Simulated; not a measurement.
# Hg4TeO: from a guess to a relaxed structure, part 3 of 3

Aim: relax a trial structure of Hg4TeO and see where it ends.

DFT PBE, scalar-relativistic, plane waves, PAW. Earlier steps stand in the parts before.

### Step 5. Variant: structure, mp_grid.grid [5, 5, 4], spin_polarized true

Input file input.yaml:

```yaml
crystal:
  lattice:
    - [4.3796783677, 0.0, 0.0]
    - [0.0, 4.3796783677, 0.0]
    - [0.0, 0.0, 7.6595459254]
  atoms:
    - { symbol: Hg, position: [0.5, 0.0, 0.2944363443], spin: 4.0 }
    - { symbol: Hg, position: [0.0, 0.5, 0.7055636557], spin: 1.0 }
    - { symbol: Hg, position: [0.5, 0.0, 0.7055636557], spin: -2.0 }
    - { symbol: Hg, position: [0.0, 0.5, 0.2944363443], spin: 1.0 }
    - { symbol: Te, position: [0.0, 0.0, 0.0], spin: -4.0 }
    - { symbol: O, position: [0.5, 0.5, 0.5], spin: -0.5 }
basis:
  ecutwfc: 420
kpoints:
  mp_grid: { grid: [5, 5, 4] }
hamiltonian:
  xc: pbe
scf:
  occupations: { method: gaussian, width: 0.1 }
output:
  forces: true
  eigenvalues: true
  stress: true
magnetization:
  spin_polarized: true
```

The run is started by

```sh
> dft run input.yaml --threads 1 --pin off --max-ram 2048MiB --backend cpu --events-out ev --progress --plain --runs-dir out
```

Log (excerpt; [...] marks lines left out):

```text
Warning: RAYON_NUM_THREADS=1 ignored (pool sized by the plan → 1); use --threads N
[...]
Pseudopotentials: kind: paw
Pseudopotential: Hg, paw, valence charge 20, recommended cutoff 420 eV (normal), Hg.paw
Pseudopotential: Te, paw, valence charge 16, recommended cutoff 420 eV (normal), Te.paw
Pseudopotential: O, paw, valence charge 6, recommended cutoff 420 eV (normal), O.paw
Functional definition: PBE
[...]
Crystal: 6 atoms, lattice volume = 146.922 Å³
Basis set: ecut = 420 eV, 2937 PW (Γ), exchange–correlation on 60×60×108 points (8 copies of the dense FFT grid, shifted against one another)
[...]
WARN: the starting moments were not kept: the SCF closed with an absolute magnetisation of 9.0e-6 μB, where they sum to 12.5 μB in size (6 sites). That is at most 0.1 of that sum. Measured as dr2_m measures the in/out step, that magnetisation stands 3.4e-12 eV from none, at or under the [...]
Fermi energy:    11.305673 eV
[...]
--- Forces (eV/Å), atoms counted from 1 ---
  atom   1  Hg     0.00000000     0.00000000     0.01884156
  atom   2  Hg     0.00000000     0.00000000    -0.01884122
  atom   3  Hg     0.00000000     0.00000000    -0.01884046
  atom   4  Hg     0.00000000     0.00000000     0.01884095
  atom   5  Te     0.00000000     0.00000000    -0.00000026
  atom   6  O      0.00000000     0.00000000    -0.00000125
[...]
--- Stress (GPa, compression-positive) ---
        0.221436       0.000000       0.000000
        0.000000       0.221436       0.000000
        0.000000       0.000000      -0.299052
  P = ⅓ Tr σ = 0.0479 GPa (0.479 kbar)
--- Band table (eV; the first three rows and the last of 54) ---
[...]
```

Wall time 85 s (1 thread of Arm Neoverse V2, shared host); peak memory 0.66 GiB.

```csv
run,ending,energy change,pressure (GPa),gap (eV),force (eV/Å),cycles,time
step 4,converged,0,0.0,0.00,0.00,-,5 min
variant,converged,-0.3 meV/atom,0.0,0.00,0.02,18,85 s
```


### Step 6. Outcome

What follows sums up all 3 parts. Changes of volume or cell count from the first structure of part 1.

| quantity | value |
| --- | --- |
| symmetry at the end (tolerance 0.05 Å) | space group P4/mmm (No. 123) |
| conventional cell | a = 4.380 Å, b = 4.380 Å, c = 7.660 Å, α = 90.00°, β = 90.00°, γ = 90.00° |
| volume | 24.49 Å³/atom |
| energy over the elements (uncorrected; H, N, O, F and Cl as molecules) | +0.13 eV/atom |
| gap on the mesh | none (metal) |

**Reading.** The space group P4/mmm (No. 123) is kept, and the volume per atom grows by 18.2 % from the first guess. With a positive formation energy it can't be a ground state. No finished test with a distortion of lower symmetry is shown, so the end may be a saddle point. Spin-orbit coupling is left out for Hg, Te.
